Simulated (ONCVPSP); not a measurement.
**Tellurium: generating and testing an ONCV potential**

Do these settings give a usable potential? It is generated, then checked for transferability, scattering, ghosts and hardness.

Program: ONCVPSP 4.0.1.1 (patched build). Reference atom: PBE, scalar-relativistic, spherical and spin-unpolarised. All values are calculated.

## Step 1: Starting point

Typed settings, in words:

```json
{
 "element": "tellurium (Te, Z = 52)",
 "type": "optimised norm-conserving Vanderbilt (ONCV)",
 "frozen core": "[Kr]",
 "valence charge": "16",
 "reference configuration": "4d10 5s2 5p4",
 "partial waves": "5s: rc 1.90 bohr, ncon 4, nbas 8, qcut 3 1/bohr, 3 projectors, debl 0.3 Ha; 5p: rc 1.85 bohr, ncon 4, nbas 8, qcut 4.1 1/bohr, 2 projectors, debl 2.5 Ha; 4d: rc 1.55 bohr, ncon 4, nbas 9, qcut 11.4 1/bohr, 1 projector",
 "local potential": "polynomial inside 1.05 bohr (lpopt 5, dvloc0 0 Ha)",
 "core correction": "polynomial model core, fcfact 0.4"
}
```

## Step 2: Generation

Te.dat

```
# ATOM AND REFERENCE CONFIGURATION
# atsym  z   nc   nv     iexc    psfile
  Te 52.00    8    3        4      upf
#
#   n    l    f
    1    0    2.00
    2    0    2.00
    2    1    6.00
    3    0    2.00
    3    1    6.00
    3    2   10.00
    4    0    2.00
    4    1    6.00
    4    2   10.00
    5    0    2.00
    5    1    4.00
#
# PSEUDOPOTENTIAL AND OPTIMIZATION
# lmax
    2
#
#   l,   rc,      ep,       ncon, nbas, qcut
    0    1.90    0.00    4    8    3.00
    1    1.85    0.00    4    8    4.10
    2    1.55    0.00    4    9   11.40
#
# LOCAL POTENTIAL
# lloc, lpopt,  rc(5),   dvloc0
    4    5    1.05    0.00
#
# VANDERBILT-KLEINMAN-BYLANDER PROJECTORs
# l, nproj, debl
    0    3    0.30
    1    2    2.50
    2    1    0.40
#
# MODEL CORE CHARGE
# icmod, fcfact, rcfact
    1    0.40    0.00
#
# LOG DERIVATIVE ANALYSIS
# epsh1, epsh2, depsh
   -3.00    5.00    0.02
#
# OUTPUT GRID
# rlmax, drl
    6.00    0.01
#
# TEST CONFIGURATIONS
# ncnf
    4
# nvcnf
#   n    l    f
    3
    4    2   10.00
    5    0    2.00
    5    1    3.00
#
    3
    4    2   10.00
    5    0    2.00
    5    1    2.00
#
    3
    4    2   10.00
    5    0    2.00
    5    1    1.00
#
    3
    4    2    9.00
    5    0    2.00
    5    1    5.00
#
```

Started as:

```console
$ oncvpsp.x < Te.dat > Te.out
```

Output in Te.out (without the consistency checks and plot data):

```text
ONCVPSP  (Optimized Norm-Conservinng Vanderbilt PSeudopotential)
scalar-relativistic version 4.0.1.1, modified

#   n    l    f        energy (Ha)
    1    0    2.00    -1.1623554E+03
    2    0    2.00    -1.7824669E+02
    2    1    6.00    -1.6000618E+02
    3    0    2.00    -3.5471808E+01
    3    1    6.00    -2.9543182E+01
    3    2   10.00    -2.0581524E+01
    4    0    2.00    -6.0411404E+00
    4    1    6.00    -4.2044566E+00
    4    2   10.00    -1.5307180E+00
    5    0    2.00    -5.5523108E-01
    5    1    4.00    -2.1877984E-01

Reference configufation results
  iterations    25
  all-electron total energy (Ha)   -6.79448158D+03

Begin loop to  construct optimized pseudo wave functions
and semi-local pseudopoentials for all angular momenta

WARNING wellstate: negative energy specified for n= 6 l=  0
WARNING scattering state with energy  0.25000000
WARNING will be used for the first projector

   Wellstate for l =  0  n =  6
     eigenvalue =   0.2500
     asymptotic potential =   0.7500
     half-point radius =  5.4422

   Wellstate for l =  0  n =  7
     eigenvalue =   0.5500
     asymptotic potential =   1.0500
     half-point radius =  7.5574

Calculating optimized projector #   1

 for l=   0

    Fraction of norm inside rc  0.442149
    Optimizing pswf for qcut=   3.01 a_B^-1,  ecut=   4.53 Ha
    Residual kinetic energy error=  1.46D-02 Ha

    Energy error per electron        Cutoff
         Ha          eV             Ha
         0.01000     0.27211        5.20
         0.00100     0.02721       35.99
         0.00010     0.00272       47.18
         0.00001     0.00027       55.85

Calculating optimized projector #   2

 for l=   0

    Fraction of norm inside rc  0.118065
    Optimizing pswf for qcut=   3.01 a_B^-1,  ecut=   4.53 Ha
    Residual kinetic energy error=  9.48D-03 Ha

    Energy error per electron        Cutoff
         Ha          eV             Ha
         0.01000     0.27211        4.46
         0.00100     0.02721       12.60
         0.00010     0.00272       54.12
         0.00001     0.00027       67.55

Calculating optimized projector #   3

 for l=   0

    Fraction of norm inside rc  0.070334
    Optimizing pswf for qcut=   3.01 a_B^-1,  ecut=   4.53 Ha
    Residual kinetic energy error=  8.25D-03 Ha

    Energy error per electron        Cutoff
         Ha          eV             Ha
         0.01000     0.27211        4.28
         0.00100     0.02721       11.11
         0.00010     0.00272       37.35
         0.00001     0.00027       65.71

   Wellstate for l =  1  n =  7
     eigenvalue =   2.2812
     asymptotic potential =   2.7812
     half-point radius =  3.9806

Calculating optimized projector #   1

 for l=   1

    Fraction of norm inside rc  0.203636
    Optimizing pswf for qcut=   4.10 a_B^-1,  ecut=   8.39 Ha
    Residual kinetic energy error=  2.73D-04 Ha

    Energy error per electron        Cutoff
         Ha          eV             Ha
         0.01000     0.27211        3.30
         0.00100     0.02721        6.99
         0.00010     0.00272       13.09
         0.00001     0.00027       52.01

Calculating optimized projector #   2

 for l=   1

    Fraction of norm inside rc  0.115188
    Optimizing pswf for qcut=   4.10 a_B^-1,  ecut=   8.39 Ha
    Residual kinetic energy error=  1.03D-02 Ha

    Energy error per electron        Cutoff
         Ha          eV             Ha
         0.01000     0.27211        9.39
         0.00100     0.02721       69.25
         0.00010     0.00272       81.79
         0.00001     0.00027      107.10

Calculating optimized projector #   1

 for l=   2

    Fraction of norm inside rc  0.918634
    Optimizing pswf for qcut=  11.39 a_B^-1,  ecut=  64.86 Ha
    Residual kinetic energy error=  3.76D-08 Ha

    Energy error per electron        Cutoff
         Ha          eV             Ha
         0.01000     0.27211       35.61
         0.00100     0.02721       43.43
         0.00010     0.00272       50.09
         0.00001     0.00027       55.37

Construct Vanderbilt / Kleinmman-Bylander projectors

B matrix Hermiticity error, ll=   0
   1   2    5.2621E-05
   1   3   -5.9372E-05
   2   3    9.8775E-06

  Orthonormal projector coefficients -4.9635E+01  1.2422E+01  2.2951E+00

B matrix Hermiticity error, ll=   1
   1   2   -1.5348E-04

  Orthonormal projector coefficients  1.0785E+01  1.9279E+00

Model core correction analysis
  based on d2Exc/dn_idn_j

d2excae - all-electron derivatives

   -2.488311D-02   -5.539800D-03   -2.345121D-03
   -6.162803D-03   -1.161677D-02   -5.466583D-03
   -2.906174D-03   -6.411080D-03   -3.172430D-03

d2excps - pseudofunction derivatives with no core correction

   -3.941535D-02   -7.044825D-03   -2.771654D-03
   -7.686039D-03   -1.227549D-02   -5.951460D-03
   -3.349238D-03   -6.923874D-03   -3.433215D-03

rms 2nd derivative error    4.911997E-03

Polynomial model core charge

d2excps - pseudofunction derivatives with core correction

   -2.640035D-02   -5.967417D-03   -2.444923D-03
   -6.590401D-03   -1.129728D-02   -5.494805D-03
   -3.006029D-03   -6.439226D-03   -3.198527D-03

rms 2nd derivative error    5.569742E-04

Pseudoatom total energy  -95.161741

Diagnostic tests using Vanderbilt-Kleinman-Bylander pseudopotentials
  1 or more projectors used as specified by nproj input data

   l    rcore       rmatch      e in        delta e   norm test  slope test

   0   1.9065550   1.9644422  -0.5552311  -0.0000032   1.0000521   1.0000736
   0   1.9065550   1.9644422   0.2500000   0.0000011   1.0001646   1.0001646
   0   1.9065550   1.9644422   0.5500000   0.0000011   1.0001881   1.0001881

   1   1.8503737   1.9065550  -0.2187798   0.0000013   0.9999871   0.9999814
   1   1.8503737   1.9065550   2.2812202   0.0000042   1.0002062   1.0002062

   2   1.5556719   1.6029055  -1.5307180  -0.0000049   0.9999915   1.0000066

 Testing for bound ghosts
   n   l    E NL Schr. Eq   E Basis Diag.   E Cutoff

       0                       -9.133842     95.56  WARNING - GHOST(-)
       0                       -3.574521     95.56  WARNING - GHOST(-)
   1   0       -0.555234       -0.553926     95.56

   2   1       -0.218779       -0.205015     87.66

   3   2       -1.530723       -1.530711    143.03

 Testing for highly-localized positive-energy ghosts
       l    <radius>/rc     E Basis Diag.   E Cutoff

       1        0.319687        0.247188     87.66  WARNING - GHOST(+)

Test configuration 0

   n   l     f        eae           eps        diff
   1   0  2.0000-1162.35542702
   2   0  2.0000 -178.24669001
   2   1  6.0000 -160.00617970
   3   0  2.0000  -35.47180848
   3   1  6.0000  -29.54318162
   3   2 10.0000  -20.58152409
   4   0  2.0000   -6.04114043
   4   1  6.0000   -4.20445660
   4   2 10.0000   -1.53071796   -1.53072285   -4.89D-06
   5   0  2.0000   -0.55523108   -0.55523424   -3.16D-06
   5   1  4.0000   -0.21877984   -0.21877857    1.27D-06

    Total energies and differences
      AE_ref= -6.79448158D+03  AE_tst= -6.79448158D+03  dif=  0.00D+00
      PS_ref= -9.51617413D+01  PS_tst= -9.51617413D+01  dif= -1.56D-13
      PSP excitation error=  1.56D-13

Test configuration 1

   n   l     f        eae           eps        diff
   1   0  2.0000-1162.69189848
   2   0  2.0000 -178.58157394
   2   1  6.0000 -160.34125294
   3   0  2.0000  -35.80595409
   3   1  6.0000  -29.87734254
   3   2 10.0000  -20.91568308
   4   0  2.0000   -6.37386034
   4   1  6.0000   -4.53702394
   4   2 10.0000   -1.86233163   -1.86033590    2.00D-03
   5   0  2.0000   -0.86152193   -0.86129895    2.23D-04
   5   1  3.0000   -0.50283714   -0.50273989    9.72D-05

    Total energies and differences
      AE_ref= -6.79448158D+03  AE_tst= -6.79412405D+03  dif=  3.58D-01
      PS_ref= -9.51617413D+01  PS_tst= -9.48041619D+01  dif=  3.58D-01
      PSP excitation error= -4.81D-05

Test configuration 2

psatom: WARNING lschvkbb convergence error n,l,iter=   2   1  53
ea(ii),et,emin,emax -8.082209E-01 -8.210260E-01 -8.210260E-01 -8.210260E-01
run_config: WARNING for fully non-local PS atom, stg. 1
 WARNING no output for configuration 3

Test configuration 3

psatom: WARNING lschvkbb convergence error n,l,iter=   2   1  36
ea(ii),et,emin,emax -7.960817E-01 -8.172046E-01 -8.172046E-01 -8.172046E-01
run_config: WARNING for fully non-local PS atom, stg. 1
 WARNING no output for configuration 4

Test configuration 4

   n   l     f        eae           eps        diff
   1   0  2.0000-1162.67601636
   2   0  2.0000 -178.58670707
   2   1  6.0000 -160.34524593
   3   0  2.0000  -35.79514816
   3   1  6.0000  -29.86657085
   3   2 10.0000  -20.90825384
   4   0  2.0000   -6.31163346
   4   1  6.0000   -4.46274959
   4   2  9.0000   -1.75855568   -1.77722222   -1.87D-02
   5   0  2.0000   -0.62288687   -0.62455605   -1.67D-03
   5   1  5.0000   -0.25778353   -0.25659570    1.19D-03

    Total energies and differences
      AE_ref= -6.79448158D+03  AE_tst= -6.79307570D+03  dif=  1.41D+00
      PS_ref= -9.51617413D+01  PS_tst= -9.37448077D+01  dif=  1.42D+00
      PSP excitation error= -1.11D-02
```

Run time: 3.4 s. Hardware: 1 thread of AMD EPYC 9R45, shared host.

The projector energies used in the s channel were -0.555, 0.250, 0.550 Ha; the program set a typed value aside.

Partial waves on a coarse radial grid (AE all-electron, PS pseudo):

| r (bohr) | 5p AE | 5p PS | 5s AE | 5s PS |
| --- | --- | --- | --- | --- |
| 0.095 | -0.0807 | 0.0017 | -0.1570 | 0.0217 |
| 0.190 | 0.1684 | 0.0071 | 0.1981 | 0.0427 |
| 0.285 | 0.1598 | 0.0163 | 0.2173 | 0.0637 |
| 0.380 | -0.0166 | 0.0298 | -0.0353 | 0.0875 |
| 0.475 | -0.1916 | 0.0476 | -0.2778 | 0.1176 |
| 0.570 | -0.2919 | 0.0701 | -0.3929 | 0.1560 |
| 0.665 | -0.3084 | 0.0976 | -0.3762 | 0.2022 |
| 0.760 | -0.2599 | 0.1304 | -0.2669 | 0.2534 |
| 0.855 | -0.1702 | 0.1689 | -0.1079 | 0.3065 |
| 0.950 | -0.0597 | 0.2126 | 0.0669 | 0.3604 |
| 1.045 | 0.0565 | 0.2606 | 0.2355 | 0.4161 |
| 1.140 | 0.1692 | 0.3116 | 0.3856 | 0.4762 |
| 1.235 | 0.2725 | 0.3641 | 0.5114 | 0.5417 |
| 1.330 | 0.3639 | 0.4169 | 0.6117 | 0.6102 |
| 1.425 | 0.4422 | 0.4686 | 0.6874 | 0.6758 |
| 1.520 | 0.5076 | 0.5182 | 0.7411 | 0.7312 |
| 1.615 | 0.5606 | 0.5636 | 0.7755 | 0.7706 |
| 1.710 | 0.6025 | 0.6029 | 0.7936 | 0.7923 |
| 1.805 | 0.6341 | 0.6341 | 0.7982 | 0.7980 |
| 1.900 | 0.6567 | 0.6567 | 0.7918 | 0.7917 |
| 1.995 | 0.6713 | 0.6713 | 0.7767 | 0.7766 |
| 2.090 | 0.6791 | 0.6791 | 0.7548 | 0.7548 |
| 2.185 | 0.6810 | 0.6810 | 0.7278 | 0.7278 |
| 2.280 | 0.6779 | 0.6779 | 0.6972 | 0.6971 |
| 2.375 | 0.6706 | 0.6706 | 0.6640 | 0.6640 |
| 2.470 | 0.6598 | 0.6598 | 0.6293 | 0.6293 |

Densities times 4π (e/bohr³); a dash where the program caps the true core:

| r (bohr) | pseudo valence | true core | model core |
| --- | --- | --- | --- |
| 0.095 | 0.1925 | – | 44.6 |
| 0.285 | 4.891 | – | 43.15 |
| 0.475 | 17.93 | 96.44 | 37.05 |
| 0.665 | 24.01 | 34.17 | 26.21 |
| 0.855 | 17.88 | 16.06 | 14.41 |
| 1.045 | 9.738 | 5.983 | 5.92 |
| 1.235 | 4.938 | 1.953 | 1.953 |
| 1.425 | 2.758 | 0.5992 | 0.5992 |
| 1.615 | 1.773 | 0.1786 | 0.1786 |
| 1.805 | 1.251 | 0.05264 | 0.05264 |
| 1.995 | 0.9183 | 0.01549 | 0.01549 |
| 2.185 | 0.6826 | 0.004561 | 0.004561 |
| 2.375 | 0.5074 | 0.001347 | 0.001347 |

## Step 3: The configuration tests of the same run

2 tests gave no usable energy difference (4d10 5s2 5p2; 4d10 5s2 5p1).

The tests as a table, with energies relative to 4d10 5s2 5p4.

| valence configuration | charge | ΔE all-electron (eV) | error AE − PS (meV) |
| --- | --- | --- | --- |
| 4d10 5s2 5p3 | +1 | 9.729 | -1.3 |
| 4d9 5s2 5p5 | 0 | 38.255 | -302 |

## Step 4: Does it scatter like the atom?

Taken from the files of the generation run. The phase is arctan(r·R′/R) of the radial function R, unwrapped, with energies in Ha. A pole is an energy at which the radial function vanishes at the test radius. The pseudo phase is shifted by a multiple of π to meet the all-electron one at the reference energy. Levels narrower than the energy grid can be missing from the poles. The last column is the largest difference on the grid between −0.5 and +0.5 Ha.

```tsv
channel	radius (bohr)	reference (Ha)	poles AE	poles PS	window around the reference with phases within 0.05 rad (Ha)	largest difference near zero (rad)
s	1.93	-0.56	1.53	1.53	the whole range	0.000
p	1.87	-0.22	2.89	0.24, 2.89	below 0.2	3.121
d	1.57	-1.53	-1.03	-1.02	below 2.1	0.004
```

Phases (rad) along the scan:

| E (Ha) | p AE | p PS | s AE | s PS |
| --- | --- | --- | --- | --- |
| -2.98 | 1.272 | 1.248 | 1.201 | 1.202 |
| -2.54 | 1.222 | 1.203 | 1.126 | 1.127 |
| -2.10 | 1.155 | 1.139 | 0.999 | 1.000 |
| -1.66 | 1.052 | 1.039 | 0.748 | 0.748 |
| -1.22 | 0.875 | 0.864 | 0.174 | 0.174 |
| -0.78 | 0.521 | 0.514 | -0.652 | -0.652 |
| -0.34 | -0.148 | -0.148 | -1.111 | -1.111 |
| 0.10 | -0.794 | -0.801 | -1.318 | -1.318 |
| 0.54 | -1.129 | -4.265 | -1.431 | -1.431 |
| 0.98 | -1.299 | -4.439 | -1.504 | -1.504 |
| 1.42 | -1.400 | -4.541 | -1.559 | -1.559 |
| 1.86 | -1.467 | -4.608 | -1.605 | -1.605 |
| 2.30 | -1.517 | -4.659 | -1.649 | -1.649 |
| 2.74 | -1.558 | -4.699 | -1.695 | -1.695 |
| 3.18 | -1.594 | -4.736 | -1.752 | -1.752 |
| 3.62 | -1.629 | -4.771 | -1.830 | -1.830 |
| 4.06 | -1.665 | -4.809 | -1.960 | -1.961 |
| 4.50 | -1.708 | -4.856 | -2.235 | -2.242 |
| 4.94 | -1.762 | -4.924 | -2.959 | -2.995 |

## Step 5: Plane-wave cutoff and ghosts

From the same output: the cutoffs (Ha) at which the residual kinetic energy of the hardest occupied pseudo-wave falls to 1 and 0.1 mHa per electron are 43 Ha and 50 Ha.

The program's own ghost test: GHOST(-) flagged for s at -248.5 eV, s at -97.3 eV; GHOST(+) flagged for p at 6.7 eV.

Cutoff (Ha) at which the first wave of each channel reaches a given error (Ha per electron):

| error | s | p | d |
| --- | --- | --- | --- |
| 1.0e-02 | 5.2 | 3.3 | 35.6 |
| 3.2e-03 | 12.4 | 5.6 | 39.7 |
| 1.0e-03 | 36.0 | 7.0 | 43.4 |
| 3.2e-04 | 43.0 | 8.4 | 46.7 |
| 1.0e-04 | 47.2 | 13.1 | 50.1 |
| 3.2e-05 | 50.9 | 25.6 | 52.7 |
| 1.0e-05 | 55.9 | 52.0 | 55.4 |

## Step 6: Summary of results

```
                                                quantity                                         value
  cutoffs for 1 and 0.1 mHa per electron, occupied waves                               43 Ha and 50 Ha
                                            bound ghosts               s at -248.54 eV, s at -97.27 eV
                                          GHOST(+) flags                                     p at 7 eV
                            largest test error (AE − PS)  -302 meV, for 4d9 5s2 5p5 (2 tests unsolved)
largest phase difference near zero energy, channels read                                     3.121 rad
 rms error of d²Exc/dn², without and with the model core                             4.91 and 0.56 mHa
                 projector energies reset by the program                    s: -0.555, 0.250, 0.550 Ha
```

**Reading.** A bound ghost (s) makes it unfit for use: electrons can fall into a state that the atom doesn't have. The worst unpolarised test, 4d9 5s2 5p5, is off by 302 meV on 38.3 eV; by total energies transferability rates as poor. Of the tests 2 gave no usable energy difference, which is a warning in itself. By its cutoff, 43 Ha for the looser tolerance, it is hard. At the looser tolerance the 4d wave is the slowest; 5s needs 36 Ha. Of the channels read, p scatters worst near zero energy, by up to 3.12 rad (at the energies tabulated). A step near π is an extra or missing state, not a misfit of shape. The pseudo curves have a pole with no partner nearby in the atom's: p at 0.24 Ha. At positive energy that is a spurious or a displaced resonance. The program also flags highly localised states, GHOST(+) (p). All of this concerns the isolated atom, not yet a solid.
